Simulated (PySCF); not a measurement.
# C₂H₇ClO₂Si: core binding energies at several levels of theory, part 4 of 4

PySCF 2.14.0. Atoms count from 0. The steps go on from the part before.

## (10) Core holes by ΔSCF: SCAN, non-relativistic

The job: settings as JSON, then the geometry in Å.

```
{"job": {"kind": "xps", "x2c": false}, "charge": 0, "multiplicity": 1}
C     -2.183959    -0.727653    -0.544126
O     -0.960880    -0.482067     0.096017
Si    -0.126135     0.930225     0.190615
Cl    -0.128623     1.772080    -1.704270
O      1.406304     0.615117     0.663965
C      2.331566    -0.182018    -0.033566
H     -2.328929    -1.815355    -0.619386
H     -2.203395    -0.300711    -1.561602
H     -3.030810    -0.307399     0.026214
H     -0.696154     1.898218     1.148160
H      1.979302    -1.223164    -0.122214
H      3.280896    -0.177889     0.520749
H      2.516325     0.212825    -1.047431
```

Method: delta-SCF UKS SCAN, pcX-2 on the ionised atom, pcseg-1 elsewhere, non-relativistic.

Standard output:

```text
ground state, core basis on atom 0 (C), 158 functions
  cycle   1  E = -980.43553199  |g| = 8.32e-01
  cycle   2  E = -980.09309476  |g| = 1.56e+00
  cycle   3  E = -980.56686859  |g| = 1.38e-01
  cycle   4  E = -980.57093482  |g| = 5.23e-02
  cycle   5  E = -980.57169741  |g| = 1.30e-02
  cycle   6  E = -980.57173203  |g| = 4.87e-03
  cycle   7  E = -980.57173943  |g| = 1.80e-03
  cycle   8  E = -980.57174053  |g| = 4.29e-04
  E(ground) = -980.62068072 Eh
hole in C 1s of atom 0
  cycle   1  E = -969.27320597  |g| = 1.49e+00
  cycle   2  E = -966.51913820  |g| = 2.51e+00
  cycle   3  E = -969.36730116  |g| = 1.03e+00
  cycle   4  E = -969.75859473  |g| = 3.97e-01
  cycle   5  E = -969.81239840  |g| = 1.45e-01
  cycle   6  E = -969.81837727  |g| = 6.73e-02
  cycle   7  E = -969.82009815  |g| = 2.13e-02
  cycle   8  E = -969.82027609  |g| = 6.44e-03
  cycle   9  E = -969.82030108  |g| = 2.20e-03
  cycle  10  E = -969.82030222  |g| = 1.16e-03
  cycle  11  E = -969.82030499  |g| = 4.15e-04
  E(ion) = -969.86780265 Eh   <S^2> = 0.7715   hole on atom = 1.000   binding energy = 292.601 eV
ground state, core basis on atom 1 (O), 158 functions
  cycle   1  E = -980.60255985  |g| = 6.61e-02
  cycle   2  E = -980.60161169  |g| = 8.58e-02
  cycle   3  E = -980.60286058  |g| = 2.46e-02
  cycle   4  E = -980.60295426  |g| = 5.22e-03
  cycle   5  E = -980.60296032  |g| = 1.42e-03
  cycle   6  E = -980.60295969  |g| = 4.15e-04
  E(ground) = -980.64903207 Eh
hole in O 1s of atom 1
  cycle   1  E = -960.00334404  |g| = 2.23e+00
  cycle   2  E = -959.44195445  |g| = 2.26e+00
  cycle   3  E = -960.74858548  |g| = 4.73e-01
  cycle   4  E = -960.78108776  |g| = 3.35e-01
  cycle   5  E = -960.82506153  |g| = 8.62e-02
  cycle   6  E = -960.82740458  |g| = 3.14e-02
  cycle   7  E = -960.82799946  |g| = 5.16e-03
  cycle   8  E = -960.82801352  |g| = 1.46e-03
  cycle   9  E = -960.82801412  |g| = 6.16e-04
  cycle  10  E = -960.82801570  |g| = 2.03e-04
  E(ion) = -960.87404056 Eh   <S^2> = 0.7621   hole on atom = 1.000   binding energy = 538.105 eV
ground state, core basis on atom 2 (Si), 169 functions
  cycle   1  E = -980.62529476  |g| = 9.56e-02
  cycle   2  E = -980.62210116  |g| = 1.62e-01
  cycle   3  E = -980.62689830  |g| = 1.61e-02
  cycle   4  E = -980.62694388  |g| = 5.84e-03
  cycle   5  E = -980.62695223  |g| = 1.75e-03
  cycle   6  E = -980.62694927  |g| = 6.51e-04
  cycle   7  E = -980.62695152  |g| = 1.71e-04
  E(ground) = -980.63539552 Eh
hole in Si 1s of atom 2
  cycle   1  E = -911.80433125  |g| = 4.32e+00
  cycle   2  E = -911.51325243  |g| = 2.37e+00
  cycle   3  E = -912.14222694  |g| = 1.12e+00
  cycle   4  E = -912.79055764  |g| = 3.64e-01
  cycle   5  E = -912.83187536  |g| = 1.79e-01
  cycle   6  E = -912.84446434  |g| = 5.95e-02
  cycle   7  E = -912.84606097  |g| = 1.38e-02
  cycle   8  E = -912.84618325  |g| = 4.26e-03
  cycle   9  E = -912.84618847  |g| = 2.54e-03
  cycle  10  E = -912.84619112  |g| = 1.09e-03
  cycle  11  E = -912.84619190  |g| = 3.10e-04
  E(ion) = -912.85920829 Eh   <S^2> = 0.7522   hole on atom = 1.000   binding energy = 1844.284 eV
hole in Si 2p of atom 2
  cycle   1  E = -976.30055977  |g| = 1.24e+00
  cycle   2  E = -975.92310637  |g| = 1.36e+00
  cycle   3  E = -976.51652100  |g| = 4.42e-01
  cycle   4  E = -976.61492423  |g| = 1.21e-01
  cycle   5  E = -976.61765178  |g| = 7.87e-02
  cycle   6  E = -976.62034604  |g| = 1.87e-02
  cycle   7  E = -976.62052557  |g| = 4.54e-03
  cycle   8  E = -976.62053762  |g| = 1.73e-03
  cycle   9  E = -976.62053969  |g| = 8.13e-04
  cycle  10  E = -976.62053958  |g| = 3.40e-04
  E(ion) = -976.63752861 Eh   <S^2> = 0.7515   hole on atom = 1.003   binding energy = 108.787 eV
  2p3/2 = 108.535 eV   2p1/2 = 109.155 eV
ground state, core basis on atom 3 (Cl), 169 functions
  cycle   1  E = -980.59440864  |g| = 5.19e-02
  cycle   2  E = -980.59407699  |g| = 5.99e-02
  cycle   3  E = -980.59479738  |g| = 1.31e-02
  cycle   4  E = -980.59482391  |g| = 6.45e-03
  cycle   5  E = -980.59483410  |g| = 9.61e-04
  cycle   6  E = -980.59483383  |g| = 3.77e-04
  E(ground) = -980.62603141 Eh
hole in Cl 1s of atom 3
  cycle   1  E = -875.78001898  |g| = 5.42e+00
  cycle   2  E = -876.25768558  |g| = 2.14e+00
  cycle   3  E = -876.68202740  |g| = 8.74e-01
  cycle   4  E = -876.91259828  |g| = 4.99e-01
  cycle   5  E = -877.00097056  |g| = 1.38e-01
  cycle   6  E = -877.00802194  |g| = 2.11e-02
  cycle   7  E = -877.00812684  |g| = 1.42e-02
  cycle   8  E = -877.00821161  |g| = 4.37e-03
  cycle   9  E = -877.00821829  |g| = 2.53e-03
  cycle  10  E = -877.00821803  |g| = 2.49e-04
  E(ion) = -877.04947964 Eh   <S^2> = 0.7521   hole on atom = 1.000   binding energy = 2818.462 eV
hole in Cl 2p of atom 3
  cycle   1  E = -972.53565676  |g| = 1.70e+00
  cycle   2  E = -972.53330771  |g| = 1.26e+00
  cycle   3  E = -972.91370292  |g| = 4.35e-01
  cycle   4  E = -972.97930464  |g| = 2.06e-01
  cycle   5  E = -972.99431004  |g| = 3.62e-02
  cycle   6  E = -972.99488701  |g| = 1.10e-02
  cycle   7  E = -972.99493905  |g| = 4.55e-03
  cycle   8  E = -972.99494797  |g| = 1.02e-03
  cycle   9  E = -972.99494845  |g| = 5.80e-04
  cycle  10  E = -972.99494844  |g| = 1.32e-04
  E(ion) = -973.03693230 Eh   <S^2> = 0.7518   hole on atom = 1.001   binding energy = 206.510 eV
  2p3/2 = 205.926 eV   2p1/2 = 207.552 eV
```

It took 68 s on 1 thread of Arm Neoverse N1, shared host; peak memory 0.62 GiB.

The holes in one table. −ε is the ground-state orbital energy:

```tsv
hole	stands for	environment	ΔSCF (eV; 2p as the shell's mean)	−ε (eV)	⟨S²⟩
C1s on C0	C0, C5	methyl carbon bonded to O	292.60	275.1	0.771
O1s on O1	O1, O4	oxygen bonded to C, Si	538.10	516.6	0.762
Si1s on Si2	Si2	silicon bonded to Cl, 2 O, H	1844.28	1791.0	0.752
Si2p on Si2	Si2	silicon bonded to Cl, 2 O, H	108.74	97.8	0.751
Cl1s on Cl3	Cl3	chlorine bonded to Si	2818.46	2753.5	0.752
Cl2p on Cl3	Cl3	chlorine bonded to Si	206.47	193.3	0.752
```

Each hole run stands for the others of its class of like atoms.

With the spin-orbit splitting: Si2 2p3/2 108.53, 2p1/2 109.16 eV; Cl3 2p3/2 205.93, 2p1/2 207.55 eV. The table gives each 2p level as the mean over the whole 2p shell (two parts 2p3/2, one part 2p1/2), which differs a little from the single hole in the log.

## (11) Outcome

This closing draws on all 4 parts.

| quantity | value |
| --- | --- |
| point group | C1 |
| rotational constants (main isotopes) | 2.55, 1.94, 1.32 GHz |
| C1s binding energies, SCAN/pcX-2 | C0 292.70 eV |
| O1s binding energies, SCAN/pcX-2 | O1 538.48 eV |
| Si1s binding energies, SCAN/pcX-2 | Si2 1848.63 eV |
| Si2p binding energies, SCAN/pcX-2 | Si2 108.70 eV |
| Cl1s binding energies, SCAN/pcX-2 | Cl3 2828.50 eV |
| Cl2p binding energies, SCAN/pcX-2 | Cl3 206.47 eV |
| C1s binding energies, B3LYP/pcX-2 | C0 292.76 eV |
| O1s binding energies, B3LYP/pcX-2 | O1 538.22 eV |
| Si1s binding energies, B3LYP/pcX-2 | Si2 1847.31 eV |
| Si2p binding energies, B3LYP/pcX-2 | Si2 108.67 eV |
| Cl1s binding energies, B3LYP/pcX-2 | Cl3 2826.07 eV |
| Cl2p binding energies, B3LYP/pcX-2 | Cl3 206.07 eV |
| C1s binding energies, PBE0/pcX-2 | C0 292.17 eV |
| O1s binding energies, PBE0/pcX-2 | O1 537.77 eV |
| Si1s binding energies, PBE0/pcX-2 | Si2 1846.46 eV |
| Si2p binding energies, PBE0/pcX-2 | Si2 108.33 eV |
| Cl1s binding energies, PBE0/pcX-2 | Cl3 2825.47 eV |
| Cl2p binding energies, PBE0/pcX-2 | Cl3 205.90 eV |
| C1s binding energies, PBE/pcX-2 | C0 291.70 eV |
| O1s binding energies, PBE/pcX-2 | O1 537.47 eV |
| Si1s binding energies, PBE/pcX-2 | Si2 1845.11 eV |
| Si2p binding energies, PBE/pcX-2 | Si2 107.83 eV |
| Cl1s binding energies, PBE/pcX-2 | Cl3 2823.94 eV |
| Cl2p binding energies, PBE/pcX-2 | Cl3 205.39 eV |
| C1s binding energies, HF/pcX-2 | C0 292.76 eV |
| O1s binding energies, HF/pcX-2 | O1 537.77 eV |
| Si1s binding energies, HF/pcX-2 | Si2 1849.93 eV |
| Si2p binding energies, HF/pcX-2 | Si2 108.47 eV |
| Cl1s binding energies, HF/pcX-2 | Cl3 2829.62 eV |
| Cl2p binding energies, HF/pcX-2 | Cl3 206.08 eV |
| C1s binding energies, SCAN/pcX-1 | C0 292.72 eV |
| O1s binding energies, SCAN/pcX-1 | O1 538.60 eV |
| Si1s binding energies, SCAN/pcX-1 | Si2 1848.88 eV |
| Si2p binding energies, SCAN/pcX-1 | Si2 109.04 eV |
| Cl1s binding energies, SCAN/pcX-1 | Cl3 2828.52 eV |
| Cl2p binding energies, SCAN/pcX-1 | Cl3 206.57 eV |
| C1s binding energies, SCAN/def2-TZVP | C0 293.07 eV |
| O1s binding energies, SCAN/def2-TZVP | O1 539.17 eV |
| Si1s binding energies, SCAN/def2-TZVP | Si2 1852.45 eV |
| Si2p binding energies, SCAN/def2-TZVP | Si2 108.88 eV |
| Cl1s binding energies, SCAN/def2-TZVP | Cl3 2832.66 eV |
| Cl2p binding energies, SCAN/def2-TZVP | Cl3 207.03 eV |
| C1s binding energies, SCAN/pcX-2, non-relativistic | C0 292.60 eV |
| O1s binding energies, SCAN/pcX-2, non-relativistic | O1 538.10 eV |
| Si1s binding energies, SCAN/pcX-2, non-relativistic | Si2 1844.28 eV |
| Si2p binding energies, SCAN/pcX-2, non-relativistic | Si2 108.74 eV |
| Cl1s binding energies, SCAN/pcX-2, non-relativistic | Cl3 2818.46 eV |
| Cl2p binding energies, SCAN/pcX-2, non-relativistic | Cl3 206.47 eV |

Single values in the summary come from the first run of each kind that ended normally (SCAN/pcX-2), which need not be the best level. Relaxing lowered the energy by 0.309 eV in 31 steps; the close pair that moved most is Si2–Cl3, from 1.984 to 2.073 Å. No frequency check was run at this level, so the end point may be a saddle.
